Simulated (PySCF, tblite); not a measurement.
# C42H36O6S6: electronic excitations, NMR shifts, part 2 of 2

tblite 0.8.0 and PySCF 2.14.0. Atoms count from 0. The steps go on from the part before.

## 4. NMR shifts: GIAO KT3/pcSseg-1

What the job is given:

```
{"job": {"kind": "nmr", "xc": "KT3", "basis": "pcSseg-1", "pop": false}, "charge": 0, "multiplicity": 1}
C      6.300443    -2.621695     1.472738
O      5.380295    -1.549395     1.412667
C      4.679919    -1.429458     0.241490
C      4.910432    -0.314076    -0.567863
C      4.196010    -0.119094    -1.739366
C      3.225102    -1.029735    -2.111207
C      2.964461    -2.126157    -1.313457
C      3.678574    -2.317557    -0.139032
S      3.188512    -3.666511     0.922232
C      1.506624    -3.101231     1.086145
C      1.273402    -1.839844     1.612906
C     -0.019028    -1.358418     1.691714
C     -1.070756    -2.126267     1.227886
C     -0.832591    -3.378651     0.679532
C      0.462126    -3.894664     0.615594
O      0.733104    -5.093409     0.007919
C      0.457007    -6.239364     0.788390
S     -2.189799    -4.297149    -0.021723
C     -2.824857    -2.953663    -0.996179
C     -1.974390    -2.279613    -1.860622
C     -2.432151    -1.179058    -2.557492
C     -3.726468    -0.733549    -2.362542
C     -4.569806    -1.402154    -1.489325
C     -4.148831    -2.552239    -0.822291
O     -4.934561    -3.221555     0.074558
C     -6.049922    -3.897708    -0.470681
S     -6.157227    -0.664782    -1.129390
C     -5.514434     0.935118    -0.682485
C     -6.020436     2.073162    -1.289686
C     -5.471325     3.312349    -1.012737
C     -4.406549     3.415276    -0.136075
C     -3.922528     2.281610     0.495501
C     -4.480228     1.029295     0.254405
O     -3.959321    -0.068861     0.888657
C     -4.760456    -0.579555     1.942656
S     -2.630836     2.417474     1.725578
C     -1.176559     2.393219     0.677051
C     -1.021583     1.269278    -0.132920
C      0.084422     1.118055    -0.939896
C      1.067210     2.095213    -0.956672
C      0.929915     3.197727    -0.141589
C     -0.193361     3.379285     0.692377
O     -0.119401     4.533431     1.398292
C     -1.133563     4.975219     2.265957
S      2.062380     4.558527    -0.094466
C      3.626456     3.911753    -0.637356
C      4.384646     4.754778    -1.444795
C      5.662810     4.403819    -1.830710
C      6.191940     3.191055    -1.426325
C      5.442539     2.346491    -0.623508
C      4.161098     2.701089    -0.189999
O      3.459909     1.828765     0.607203
C      3.377471     2.199480     1.971202
S      6.159603     0.823691    -0.047891
H      7.118127    -2.469790     0.759363
H      6.696687    -2.614771     2.486000
H      5.820272    -3.584118     1.273891
H      4.406901     0.740369    -2.358448
H      2.670622    -0.881781    -3.025521
H      2.202423    -2.841759    -1.583341
H      2.110328    -1.243038     1.942222
H     -0.210554    -0.379913     2.103513
H     -2.078726    -1.743264     1.260594
H     -0.590773    -6.267814     1.103837
H      1.104812    -6.270470     1.671233
H      0.669871    -7.093171     0.148502
H     -0.956145    -2.620937    -1.970713
H     -1.779979    -0.653015    -3.237304
H     -4.080487     0.154648    -2.864716
H     -5.724243    -4.725199    -1.110510
H     -6.694179    -3.227473    -1.047371
H     -6.603487    -4.292509     0.378690
H     -6.833668     1.971792    -1.992195
H     -5.869461     4.195465    -1.487969
H     -3.957239     4.373648     0.074205
H     -4.743776     0.105589     2.796654
H     -5.792112    -0.740380     1.621507
H     -4.320976    -1.534118     2.223997
H     -1.786364     0.508295    -0.116376
H      0.190467     0.233890    -1.547990
H      1.933212     1.990906    -1.590401
H     -1.316984     4.265903     3.076965
H     -0.759169     5.912331     2.677644
H     -2.069686     5.163420     1.734889
H      3.950234     5.692340    -1.754443
H      6.241945     5.068243    -2.452843
H      7.184933     2.887756    -1.717224
H      4.358291     2.118746     2.451775
H      2.686148     1.494527     2.429308
H      2.998131     3.217796     2.095054
```

Level: GIAO KT3/pcSseg-1 NMR shielding, non-relativistic, gas phase.

Log:

```text
start: PBE on a coarse grid of 77865 points
cycle   1  E = -4457.5540121251  dE =  9.184e+00  |g| = 1.618e+00  |ddm| = 1.089e+01
cycle   2  E = -4456.1582105380  dE =  1.396e+00  |g| = 3.001e+00  |ddm| = 6.440e+00
cycle   3  E = -4458.0381267417  dE = -1.880e+00  |g| = 5.654e-01  |ddm| = 5.146e+00
cycle   4  E = -4458.1106658771  dE = -7.254e-02  |g| = 2.419e-01  |ddm| = 1.086e+00
cycle   5  E = -4458.1233367560  dE = -1.267e-02  |g| = 1.142e-01  |ddm| = 4.373e-01
cycle   6  E = -4458.1261935665  dE = -2.857e-03  |g| = 4.066e-02  |ddm| = 1.866e-01
cycle   7  E = -4458.1265648823  dE = -3.713e-04  |g| = 1.412e-02  |ddm| = 8.149e-02
cycle   8  E = -4458.1266047660  dE = -3.988e-05  |g| = 6.291e-03  |ddm| = 2.385e-02
final grid: 689209 points
cycle   9  E = -4511.8939539863  dE = -1.342e-01  |g| = 4.254e-01  |ddm| = 1.754e+00
cycle  10  E = -4511.8301750338  dE =  6.378e-02  |g| = 6.645e-01  |ddm| = 1.186e+00
cycle  11  E = -4511.9068560869  dE = -7.668e-02  |g| = 1.854e-01  |ddm| = 1.070e+00
cycle  12  E = -4511.9130944436  dE = -6.238e-03  |g| = 8.350e-02  |ddm| = 3.696e-01
cycle  13  E = -4511.9150084366  dE = -1.914e-03  |g| = 1.211e-02  |ddm| = 1.210e-01
cycle  14  E = -4511.9150504412  dE = -4.200e-05  |g| = 4.751e-03  |ddm| = 2.862e-02
cycle  15  E = -4511.9150550875  dE = -4.646e-06  |g| = 1.908e-03  |ddm| = 8.335e-03
cycle  16  E = -4511.9150502184  dE =  4.869e-06  |g| = 9.604e-04  |ddm| = 4.340e-03
cycle  17  E = -4511.9150544543  dE = -4.236e-06  |g| = 1.651e-04  |ddm| = 1.410e-03
cycle  18  E = -4511.9150569902  dE = -2.536e-06  |g| = 9.953e-05  |ddm| = 3.548e-04
converged SCF energy = -4511.9150569902

GIAO shielding tensors (ppm)
atom      isotropic    diamagn.    paramagn.     s11        s22        s33       span
  0 C      120.285     240.003    -119.719     85.843     95.707    179.304     93.461
  1 O      229.335     401.107    -171.772    159.230    213.152    315.625    156.395
  2 C       32.674     260.210    -227.536    -34.404     21.801    110.624    145.028
  3 C       51.738     263.006    -211.268     -7.223     29.992    132.446    139.670
  4 C       62.751     260.195    -197.444    -27.717     53.270    162.701    190.417
  5 C       66.146     261.943    -195.797    -32.508     61.265    169.681    202.189
  6 C       55.140     259.553    -204.413    -30.072     44.020    151.471    181.543
  7 C       52.087     273.323    -221.236     -7.742     26.052    137.952    145.694
  8 S      470.132    1065.302    -595.170    374.282    386.168    649.946    275.664
  9 C       51.695     270.116    -218.421     -5.479     29.908    130.655    136.135
 10 C       54.513     265.499    -210.986    -28.903     41.075    151.365    180.268
 11 C       61.376     266.136    -204.760    -34.610     49.030    169.708    204.318
 12 C       54.214     268.147    -213.933    -28.454     37.186    153.910    182.364
 13 C       49.718     275.476    -225.758     -6.827     25.029    130.952    137.779
 14 C       30.706     265.238    -234.531    -37.370     20.158    109.332    146.702
 15 O      229.077     400.794    -171.717    166.944    207.722    312.565    145.621
 16 C      119.643     242.385    -122.742     86.518     93.787    178.624     92.105
 17 S      465.164    1065.291    -600.127    371.854    387.600    636.039    264.185
 18 C       51.106     268.320    -217.214     -5.930     27.571    131.676    137.606
 19 C       54.200     260.884    -206.684    -30.252     39.980    152.872    183.124
 20 C       64.132     262.138    -198.006    -33.506     55.973    169.930    203.436
 21 C       56.240     261.639    -205.399    -32.501     46.751    154.469    186.971
 22 C       55.104     270.678    -215.575     -7.013     35.730    136.593    143.606
 23 C       27.421     261.750    -234.329    -45.456     15.793    111.925    157.381
 24 O      225.307     403.833    -178.526    150.532    214.710    310.680    160.149
 25 C      119.977     238.117    -118.140     85.808     95.029    179.093     93.284
 26 S      448.086    1060.170    -612.084    339.756    369.752    634.751    294.995
 27 C       50.973     264.664    -213.691     -8.095     26.987    134.025    142.120
 28 C       57.380     247.151    -189.771    -34.526     55.049    151.619    186.145
 29 C       66.874     256.323    -189.449    -26.516     58.675    168.463    194.978
 30 C       54.265     245.549    -191.284    -34.485     47.012    150.268    184.753
 31 C       51.100     263.939    -212.839    -16.740     37.387    132.651    149.391
 32 C       28.817     245.587    -216.770    -39.492     20.525    105.419    144.911
 33 O      227.635     421.617    -193.982    172.102    224.172    286.632    114.530
 34 C      124.328     247.183    -122.855     93.705    102.001    177.278     83.573
 35 S      479.793    1070.369    -590.576    350.432    451.284    637.662    287.230
 36 C       69.971     280.005    -210.034     18.471     54.624    136.819    118.349
 37 C       54.219     273.614    -219.395    -30.592     40.595    152.653    183.246
 38 C       70.017     269.049    -199.032    -24.151     61.171    173.029    197.180
 39 C       62.971     264.780    -201.809    -28.106     50.152    166.866    194.972
 40 C       64.451     272.381    -207.930      4.314     56.439    132.601    128.287
 41 C       41.028     266.634    -225.606    -19.452     29.985    112.551    132.003
 42 O      205.161     393.741    -188.580    114.992    241.533    258.959    143.966
 43 C      121.019     244.993    -123.975    101.327    104.550    157.179     55.852
 44 S      423.151    1064.181    -641.030    334.346    363.199    571.907    237.561
 45 C       58.263     263.054    -204.791     -9.425     43.327    140.886    150.312
 46 C       59.693     242.512    -182.819    -34.443     61.559    151.961    186.404
 47 C       66.838     256.332    -189.494    -26.640     58.020    169.133    195.773
 48 C       58.699     242.766    -184.066    -35.599     60.511    151.186    186.785
 49 C       52.832     265.050    -212.218    -13.469     39.977    131.989    145.458
 50 C       31.921     240.520    -208.599    -33.919     24.154    105.529    139.448
 51 O      222.097     420.430    -198.333    170.397    203.806    292.087    121.690
 52 C      129.845     252.651    -122.806     97.887    108.982    182.665     84.777
 53 S      443.638    1058.117    -614.479    340.597    387.322    602.995    262.397
 54 H       27.995      23.443       4.552     22.091     26.562     35.333     13.243
 55 H       27.446      26.606       0.840     22.949     24.742     34.647     11.698
 56 H       27.613      29.828      -2.215     20.615     28.859     33.366     12.751
 57 H       25.210      40.519     -15.309     21.600     22.989     31.041      9.441
 58 H       25.194      41.293     -16.100     23.001     24.547     28.032      5.031
 59 H       24.808      40.346     -15.538     21.310     23.342     29.773      8.463
 60 H       25.085      44.389     -19.303     20.612     23.784     30.860     10.248
 61 H       25.374      47.068     -21.694     21.502     25.915     28.706      7.204
 62 H       24.556      47.296     -22.740     18.662     25.556     29.451     10.790
 63 H       27.798      30.567      -2.769     21.179     28.557     33.657     12.478
 64 H       27.993      28.642      -0.650     22.249     26.985     34.744     12.495
 65 H       27.349      26.939       0.409     22.768     24.727     34.551     11.784
 66 H       24.752      42.139     -17.388     21.200     23.650     29.404      8.203
 67 H       25.117      41.864     -16.747     23.138     24.877     27.337      4.199
 68 H       24.999      39.453     -14.454     20.983     23.968     30.046      9.062
 69 H       27.924      25.613       2.311     22.187     26.354     35.232     13.045
 70 H       27.535      26.661       0.874     20.652     28.328     33.627     12.975
 71 H       27.336      25.203       2.133     22.920     24.509     34.578     11.658
 72 H       24.179      32.625      -8.446     19.715     23.804     29.017      9.302
 73 H       24.768      28.989      -4.221     20.632     26.324     27.349      6.717
 74 H       24.138      36.368     -12.230     18.862     23.737     29.815     10.954
 75 H       28.141      32.319      -4.177     22.576     27.315     34.532     11.956
 76 H       27.002      29.362      -2.360     22.122     27.225     31.658      9.536
 77 H       27.516      36.896      -9.380     24.280     27.117     31.151      6.871
 78 H       25.664      51.127     -25.463     18.473     28.181     30.338     11.865
 79 H       26.241      51.600     -25.359     21.805     25.344     31.574      9.769
 80 H       25.646      48.075     -22.430     19.830     26.059     31.049     11.219
 81 H       27.035      35.899      -8.864     21.800     28.023     31.282      9.482
 82 H       27.321      27.942      -0.621     22.318     26.354     33.291     10.973
 83 H       26.633      34.081      -7.447     20.107     27.851     31.942     11.835
 84 H       24.401      34.140      -9.739     19.532     23.772     29.899     10.366
 85 H       24.706      26.214      -1.508     20.783     26.143     27.193      6.409
 86 H       24.226      32.068      -7.842     19.625     23.745     29.307      9.681
 87 H       28.237      30.787      -2.551     22.809     27.536     34.364     11.554
 88 H       28.871      42.045     -13.174     26.547     28.043     32.023      5.476
 89 H       27.584      34.864      -7.280     21.785     28.948     32.019     10.235
```

Run time: 66 s. Hardware: 8 threads of Arm Neoverse V2, shared host; peak memory 4.5 GiB.

The references, computed at this level on geometries of the same kind, shield at (ppm): $^{1}$H TMS 31.76, $^{13}$C TMS 184.7, $^{17}$O H2O 330.8. Their shielding less the atom's gives the shift. The references are single molecules in the gas phase, so shifts against H2O, NH3, PH3, H3PO4 or CFCl3 are not on the usual liquid scales and can be off by tens of ppm. Atoms listed in one row are averaged.

| atoms | environment | σ (ppm) | δ (ppm) |
| --- | --- | --- | --- |
| C2, C14, C23, C32, C41, C50 | aromatic carbon bearing oxygen | 32.1 | 152.6 |
| C3, C7, C9, C13, C18 and 7 more | aromatic carbon bearing sulfur | 54.9 | 129.8 |
| C4, C6, C10, C12, C19 and 7 more | aromatic CH | 57.0 | 127.7 |
| C5, C11, C20, C29, C38, C47 | aromatic CH | 65.9 | 118.8 |
| C0, C16, C25, C34, C43, C52 | methyl carbon bonded to O | 122.5 | 62.2 |
| H57, H59, H60, H62, H66 and 7 more | hydrogen on an aromatic CH | 24.81 | 6.95 |
| H58, H61, H67, H73, H79, H85 | hydrogen on an aromatic CH | 25.23 | 6.52 |
| H54, H55, H56, H63, H64 and 13 more | hydrogen on a methyl carbon bonded to O | 27.63 | 4.13 |
| O1, O15, O24, O33, O42, O51 | ether oxygen | 223.1 | 107.7 |
| S8, S17, S26, S35, S44, S53 | sulfide sulfur | 455 | – |

Ring of atoms C2, C3, C4, C5, C6, C7: NICS(0) -8.7, NICS(1) -9.6, NICS(1)zz -23.0 ppm (means of both faces).

## 5. Results

What follows sums up all 2 parts.

| quantity | value |
| --- | --- |
| lowest singlet (B3LYP/def2-SVP) | 3.87 eV (321 nm), f = 0.012 |
| brightest single state of those computed | state 3, 3.96 eV, f = 0.022 |
| lowest triplet | 3.35 eV |
| $^{13}$C shifts against TMS (KT3/pcSseg-1, means over atoms taken as alike) | 152.6, 129.8, 127.7, 118.8, 62.2 ppm |
| $^{1}$H shifts against TMS (KT3/pcSseg-1, means over atoms taken as alike) | 6.95, 6.52, 4.13 ppm |
| $^{17}$O shifts against H2O (KT3/pcSseg-1, means over atoms taken as alike) | 107.7 ppm |
| shieldings of S (KT3/pcSseg-1, a mean where the table joins atoms) | S8 455.0 ppm |

The first singlet state (HOMO→LUMO 0.89) lies at 3.87 eV and is weak; of the 6 states computed, the strongest absorption comes from states 4 to 5 together at 4.01 eV. The lowest triplet lies 0.52 eV below the lowest singlet. At KT3/pcSseg-1: The widest tensor belongs to S8, S17, S26, S35, S44, S53: span 270 ppm, with a paramagnetic part of -609 ppm. NICS(1)zz of -23 ppm above the planar ring from C2 marks a diatropic (aromatic) ring current.
